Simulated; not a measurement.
# AcSi2 (fluorite): response to moved atoms and strain

How does AcSi2 (fluorite) push back when it is distorted? Each run changes the relaxed cell in one way. This structure was made by substitution into a known type, so it needn't be the compound's stable form.

Computed with an electronic-structure code (DFT PBEsol, scalar-relativistic, plane waves, PAW, unless a step's input says otherwise).

## (1) The starting structure

Symmetry: Fm-3m, No. 225, cubic system. The conventional cell has a = 7.059 Å, b = 7.059 Å, c = 7.059 Å, α = 90.00°, β = 90.00°, γ = 90.00°. Around Ac (site symmetry m-3m) lie 8 Si at 3.06 Å. Si (site symmetry -43m) is surrounded by 4 Ac at 3.06 Å.

Structure file:

```xyz
3
Lattice="0.0000 3.5296 3.5296 3.5296 0.0000 3.5296 3.5296 3.5296 0.0000" Properties=species:S:1:pos:R:3 pbc="T T T"
Ac    0.0000    0.0000    0.0000
Si    1.7648    1.7648    1.7648
Si    5.2944    5.2944    5.2944
```

This cell comes from an earlier session at PBEsol: 29.314 Å³/atom at 0.00 GPa, on a 8×8×8 mesh.

The changes: atom 1 (Ac) moved 0.02 Å along x; strain e4 = +0.03, atoms carried along.

## (2) Atom 1 (Ac) moved 0.02 Å along x

input.yaml

```yaml
crystal:
  lattice:
    - [0.0, 3.5295771157, 3.5295771157]
    - [3.5295771157, 0.0, 3.5295771157]
    - [3.5295771157, 3.5295771157, 0.0]
  atoms:
    - { symbol: Ac, position: [-0.0028332006, 0.0028332006, 0.0028332006] }
    - { symbol: Si, position: [0.25, 0.25, 0.25] }
    - { symbol: Si, position: [0.75, 0.75, 0.75] }
basis:
  ecutwfc: 600
  ecutrho_ratio: 5
kpoints:
  mp_grid: { grid: [8, 8, 8] }
hamiltonian:
  xc: pbesol
scf:
  occupations: { method: gaussian, width: 0.05 }
output:
  forces: true
  stress: true
  eigenvalues: true
  write_density: true
  write_potential: true
  elf: true
  volumetric_format: npy
```

On the command line:

```
$ dft run input.yaml --threads 4 --pin off --max-ram 4096MiB --backend cpu --events-out ev --progress --plain --runs-dir out
```

Standard output:

```text
Warning: RAYON_NUM_THREADS=4 ignored (pool sized by the plan → 4); use --threads N
Engine: dft, aarch64-unknown-linux-gnu
Pseudopotentials: kind: paw
Pseudopotential: Ac, paw, valence charge 21, recommended cutoff 590 eV (normal), Ac.paw
Pseudopotential: Si, paw, valence charge 4, recommended cutoff 420 eV (normal), Si.paw
Functional definition: PBEsol
  exchange = pbesol_x
  correlation = pbesol_c
Crystal: 3 atoms, lattice volume = 87.942 Å³
Basis set: ecut = 600 eV, 2891 PW (Γ), exchange–correlation on 90×90×90 points (8 copies of the dense FFT grid, shifted against one another)
Bands: 19, of which v1, the nominal top of the filled ones, is band 15 counted from 1 (14 counted from 0)
Symmetry: 8 space group operations
Space group: I4mm (ITA 107), of the structure as read, at distance tolerance 4.4e-5 Å
k-points: 59 of 512 (time reversal used)
Non-local potential: Ac, projectors of the file, l = 0: 3, l = 1: 3, l = 2: 3, l = 3: 3
Non-local potential: Si, projectors of the file, l = 0: 2, l = 1: 2, l = 2: 2
PAW form: soft (Blöchl's): semilocal exchange-correlation on the pseudo side does not see the compensation charge
PAW frozen core: Ac, regenerated for the run's functional, and the local potential with it (the file was generated under x = pbe(κ = 0.804, μ = 0.2195149727645171), c = pbe(β = 0.06672455060314922))
PAW frozen core: Si, regenerated for the run's functional, and the local potential with it (the file was generated under x = pbe(κ = 0.804, μ = 0.2195149727645171), c = pbe(β = 0.06672455060314922))
PAW one-centre angular grid: Ac, 590 points (default); XC on 64 Gauss nodes
PAW one-centre angular grid: Si, 110 points (default); XC on 64 Gauss nodes
Initial density: superposition of atomic densities (chi_scale 0.1, normalization cell, long waves kept (reshape's long-wave potential 0.00 eV rms))
Initial wavefunctions: pseudopotential atomic-orbital guess
Functional: x = pbesol(κ = 0.804, μ = 0.12345679012345678), c = pbesol(β = 0.046)
SCF iter   1: F=—  HF=-17100.299304 eV  |F-HF|=—  |Δ(HF+E_count)|=         —  Δρ=1.68e-2  dr2=4.57e-1  ethr=3.10e-3  ⟨swp⟩=10.1  Hψ=7509  notcnv=0
preconditioner: auto → none  [insulator: Δε(μ)=0.107 eV  Ē_g=9.406 eV  σ=0.050 eV  W_gap=0.73  n_scr=14 (ndim 8)  ℏωp=16.3 eV  f_vac=0.000  D(μ)=3.80/eV (n_scr^D=26)  ε∞_Penn≈4.0]
SCF iter   2: F=—  HF=-17100.157084 eV  |F-HF|=—  |Δ(HF+E_count)|=   1.42e-1  Δρ=6.53e-3  dr2=3.72e-2  ethr=1.58e-3  ⟨swp⟩=3.2  Hψ=2349  notcnv=0  defer=20
SCF iter   3: F=—  HF=-17100.153857 eV  |F-HF|=—  |Δ(HF+E_count)|=   3.23e-3  Δρ=2.01e-3  dr2=3.50e-3  ethr=1.28e-4  ⟨swp⟩=2.5  Hψ=1465  notcnv=0  defer=20
SCF iter   4: F=—  HF=-17100.154080 eV  |F-HF|=—  |Δ(HF+E_count)|=   2.23e-4  Δρ=2.63e-4  dr2=5.62e-5  ethr=1.21e-5  ⟨swp⟩=2.2  Hψ=1484  notcnv=0  defer=20
SCF iter   5: F=—  HF=-17100.154142 eV  |F-HF|=—  |Δ(HF+E_count)|=   6.15e-5  Δρ=1.16e-4  dr2=1.75e-5  ethr=1.94e-7  ⟨swp⟩=2.1  Hψ=2018  notcnv=0  defer=20
SCF iter   6: F=—  HF=-17100.154137 eV  |F-HF|=—  |Δ(HF+E_count)|=   4.53e-6  Δρ=3.02e-5  dr2=3.39e-7  ethr=6.05e-8  ⟨swp⟩=2.0  Hψ=1942  notcnv=0  defer=20
SCF iter   7: F=-17100.154137 eV  HF=-17100.154137 eV  |F-HF|=1.82e-9  |Δ(HF+E_count)|=   1.42e-7  Δρ=2.93e-6  dr2=6.03e-9  ethr=3.45e-10  ⟨swp⟩=13.7  Hψ=9464  notcnv=0
SCF 1 converged in 7 iterations: F = -17100.154137 eV  dr2 = 6.03e-9
SCF converged after 7 iterations
Free energy (F): -17100.154137 eV
Harris-Foulkes:  -17100.154137 eV  (|F-HF|=1.82e-9)
Internal energy: -17100.149363 eV  (E = F + TS)
E sigma→0 (E₀):  -17100.151750 eV
Entropy (-TS):   -0.004774 eV (-1.591 meV/atom)
Fermi energy:    8.541791 eV
--- Per-component energies (eV) ---
  E_band       = -682.194583
  E_kinetic    = 473.190475
  E_local      = -3996.697860  (includes V_loc(G=0)·N_el)
  E_nonlocal   = 687.350064
  E_hartree    = 1455.062973
  E_xc         = -721.320775
  E_vxc        = -314.948270  (∫ρ·V_xc dr)
  E_paw        = -12475.818219  (= ΣΔE_a)
  E_vpaw       = -441.213000  (= ΣTr[D̂ρ^β])
  E_aug_tail   = 0.000672  (compensation charges beyond the density's cutoff)
  E_ewald      = -2522.217624
  E_core_change = 0.300930  (= ΣΔE_core)
  E_smearing   = -0.004774  (= −TS)
  E_closure    = -0.000000  (closes the sum)
  Σ components = -17100.154137   (vs F -17100.154137, Δ=0.00e0)
--- Forces (eV/Å), atoms counted from 1 ---
  atom   1  Ac    -0.16840485     0.00000000     0.00000000
  atom   2  Si     0.08419271     0.00000000    -0.00000000
  atom   3  Si     0.08419271     0.00000000     0.00000000
  max |Σ_I F_I| component: 1.94e-5 eV/Å
--- Stress (GPa, compression-positive) ---
       -0.002029       0.000000      -0.000000
        0.000000       0.011602       0.000000
        0.000000       0.000000       0.011602
  P = ⅓ Tr σ = 0.0071 GPa (0.071 kbar)
--- Band table (eV; the first three rows and the last of 59) ---
  k-point 0: bands = ["-65.0478", "-65.0478", "-65.0358", "-65.0358", "-65.0358", "-26.0023", "-5.8935", "-5.8935", "-5.8932", "-0.0973", "3.4991", "5.9844", "5.9844", "5.9845", "10.0941", "10.1084", "10.1084", "10.3135", "10.3288"]
  k-point 1: bands = ["-65.0478", "-65.0478", "-65.0358", "-65.0358", "-65.0358", "-26.0013", "-5.9607", "-5.9010", "-5.9008", "0.1087", "3.1730", "6.0909", "6.0919", "6.5205", "9.3858", "9.3874", "9.8727", "11.2187", "11.2208"]
  k-point 2: bands = ["-65.0478", "-65.0478", "-65.0358", "-65.0358", "-65.0358", "-25.9989", "-6.1118", "-5.9189", "-5.9188", "0.6008", "2.7090", "6.3509", "6.3518", "7.5033", "8.8945", "8.8955", "9.3389", "12.0452", "12.0462"]
  k-point 58: bands = ["-65.0478", "-65.0478", "-65.0358", "-65.0358", "-65.0358", "-25.9934", "-6.1751", "-6.1751", "-6.0196", "2.1900", "2.1900", "5.7183", "6.1958", "8.3199", "8.3199", "9.4430", "10.6581", "11.6019", "12.2204"]
```

It took 6.3 s on 4 threads of an Arm CPU, shared host; peak memory 0.6 GiB.

Read off: volume 29.314 Å³/atom, pressure 0.01 GPa, a metal on this mesh.

Forces on the atoms, as numbers:

```tsv
atom	x (eV/Å)	y (eV/Å)	z (eV/Å)
Ac1	-0.168	0.000	0.000
Si2	0.084	0.000	0.000
Si3	0.084	0.000	0.000
```


Density in the ac plane at y = 0.000 (fractional), which holds Ac and Si.

Values in e/Å³, 12 rows by 8 columns:
```
 4.61  1.62  0.29  0.20  0.24  0.20  0.28  1.54
 0.43  0.28  0.22  0.37  0.34  0.38  0.21  0.26
 0.06  0.08  0.19  0.35  0.06  0.34  0.20  0.08
 0.03  0.04  0.13  0.34  0.33  0.33  0.14  0.04
 0.02  0.02  0.06  0.16  0.24  0.17  0.07  0.02
 0.01  0.02  0.04  0.09  0.13  0.09  0.04  0.02
 0.02  0.02  0.07  0.17  0.24  0.16  0.06  0.02
 0.03  0.05  0.14  0.33  0.33  0.34  0.13  0.04
 0.06  0.08  0.21  0.34  0.06  0.35  0.19  0.08
 0.50  0.30  0.22  0.38  0.34  0.37  0.23  0.34
 6.02  1.72  0.29  0.20  0.24  0.19  0.32  1.65
44.09  5.21  0.26  0.16  0.12  0.13  0.34  4.97
```
Columns run along a and rows up along c, over one cell in 8 and 12 even steps from the bottom left corner. Atoms in the plane (fractional): Ac at (0.00, 0.00), Si at (0.50, 0.25), Si at (0.50, 0.75).

ELF in the same plane.

Ten even steps from '0' (0.01) to '9' (0.80):
```
1377434777424773
7786347999843587
7653479989974356
2213698666996212
0014897676798410
0025898666898520
0014799989997410
0012578999875210
0001246787642100
0000134565431000
0001246777642100
0012578999875210
0014799989997410
0015898666898510
0014897676798410
3212699666896322
7753479989974357
6786348999743687
1377424777434763
0058523565325850
```
Columns run along a and rows up along c, over one cell in 16 and 20 even steps from the bottom left corner. Atoms in the plane (fractional): Ac at (0.00, 0.00), Si at (0.50, 0.25), Si at (0.50, 0.75).

Both are smooth PAW fields of the valence electrons: close to the nuclei they are not physical.

The highest ELF values outside the cores: 0.82 in the shell around Si, 1.0 Å from Si; 0.81 beside Si, off the lines to its neighbours, 1.0 Å from Si.

## (3) Strain e4 = +0.03, atoms carried along

input.yaml

```yaml
crystal:
  lattice:
    - [0.0, 3.5825207724, 3.5825207724]
    - [3.5295771157, 0.0529436567, 3.5295771157]
    - [3.5295771157, 3.5295771157, 0.0529436567]
  atoms:
    - { symbol: Ac, position: [0.0, 0.0, 0.0] }
    - { symbol: Si, position: [0.25, 0.25, 0.25] }
    - { symbol: Si, position: [0.75, 0.75, 0.75] }
basis:
  ecutwfc: 600
  ecutrho_ratio: 5
kpoints:
  mp_grid: { grid: [8, 8, 8] }
hamiltonian:
  xc: pbesol
scf:
  occupations: { method: gaussian, width: 0.05 }
output:
  forces: true
  stress: true
  eigenvalues: true
```

On the command line:

```
$ dft run input.yaml --threads 4 --pin off --max-ram 4096MiB --backend cpu --events-out ev --progress --plain --runs-dir out
```

Standard output, shortened:

```text
Warning: RAYON_NUM_THREADS=4 ignored (pool sized by the plan → 4); use --threads N
[...]
[... 4 set-up lines as earlier in the session ...]
[...]
Crystal: 3 atoms, lattice volume = 87.923 Å³
Basis set: ecut = 600 eV, 2901 PW (Γ), exchange–correlation on 96×90×90 points (8 copies of the dense FFT grid, shifted against one another)
Bands: 19, of which v1, the nominal top of the filled ones, is band 15 counted from 1 (14 counted from 0)
[... 1 set-up line as earlier in the session ...]
Space group: Immm (ITA 71), of the structure as read, at distance tolerance 4.4e-5 Å
k-points: 95 of 512
[...]
SCF iter   1: F=—  HF=-17100.292793 eV  |F-HF|=—  |Δ(HF+E_count)|=         —  Δρ=1.69e-2  dr2=4.69e-1  ethr=3.10e-3  ⟨swp⟩=10.5  Hψ=12292  notcnv=0
[...]
SCF iter   7: F=-17100.144100 eV  HF=-17100.144100 eV  |F-HF|=6.79e-8  |Δ(HF+E_count)|=   6.65e-6  Δρ=6.85e-6  dr2=2.72e-8  ethr=3.45e-10  ⟨swp⟩=8.2  Hψ=11644  notcnv=0
[...]
SCF converged after 7 iterations
Free energy (F): -17100.144100 eV
[...]
E sigma→0 (E₀):  -17100.142173 eV
Entropy (-TS):   -0.003854 eV (-1.285 meV/atom)
Fermi energy:    8.532145 eV
[...]
--- Forces (eV/Å), atoms counted from 1 ---
  atom   1  Ac    -0.00000000     0.00000000     0.00000000
  atom   2  Si    -0.22023790     0.00000000     0.00000000
  atom   3  Si     0.22023790    -0.00000000     0.00000000
[...]
--- Stress (GPa, compression-positive) ---
        0.044779       0.000000      -0.000000
        0.000000       0.075744      -1.444421
       -0.000000      -1.444421       0.075744
  P = ⅓ Tr σ = 0.0654 GPa (0.654 kbar)
--- Band table (eV; the first three rows and the last of 95) ---
  k-point 0: bands = ["-65.0450", "-65.0441", "-65.0350", "-65.0320", "-65.0304", "-25.9998", "-5.9027", "-5.8945", "-5.8784", "-0.0951", "3.5049", "5.9431", "5.9851", "6.0289", "10.1073", "10.1091", "10.1170", "10.3151", "10.3215"]
[...]
```

Run time: 4.8 s. Hardware: 4 threads of an Arm CPU, shared host; peak memory 0.7 GiB.

This gives: volume 29.308 Å³/atom, pressure 0.07 GPa, metallic.

Forces on the atoms, as numbers:

```tsv
atom	x (eV/Å)	y (eV/Å)	z (eV/Å)
Si2	-0.220	0.000	0.000
Si3	0.220	0.000	0.000
```

## (4) Results

| change | change of free energy (meV/atom) | largest force (eV/Å) | largest change of stress (GPa) |
| --- | --- | --- | --- |
| atom 1 (Ac) moved 0.02 Å along x | 0.56 | 0.168 | 0.01 |
| strain e4 = +0.03, atoms carried along | 3.91 | 0.220 | 1.44 |

Moving atom 1 by 0.02 Å meets a restoring force of 0.168 eV/Å along the move, a force constant of about 8.4 eV/Å². The strain e4 = +0.03 changes that stress component by -1.44 GPa (compression positive), a ratio of 48 GPa; that is a secant over a finite strain with the atoms carried along, not the elastic constant. Not one of these changes lowers the energy. No spin–orbit coupling, a notable omission for heavy elements.
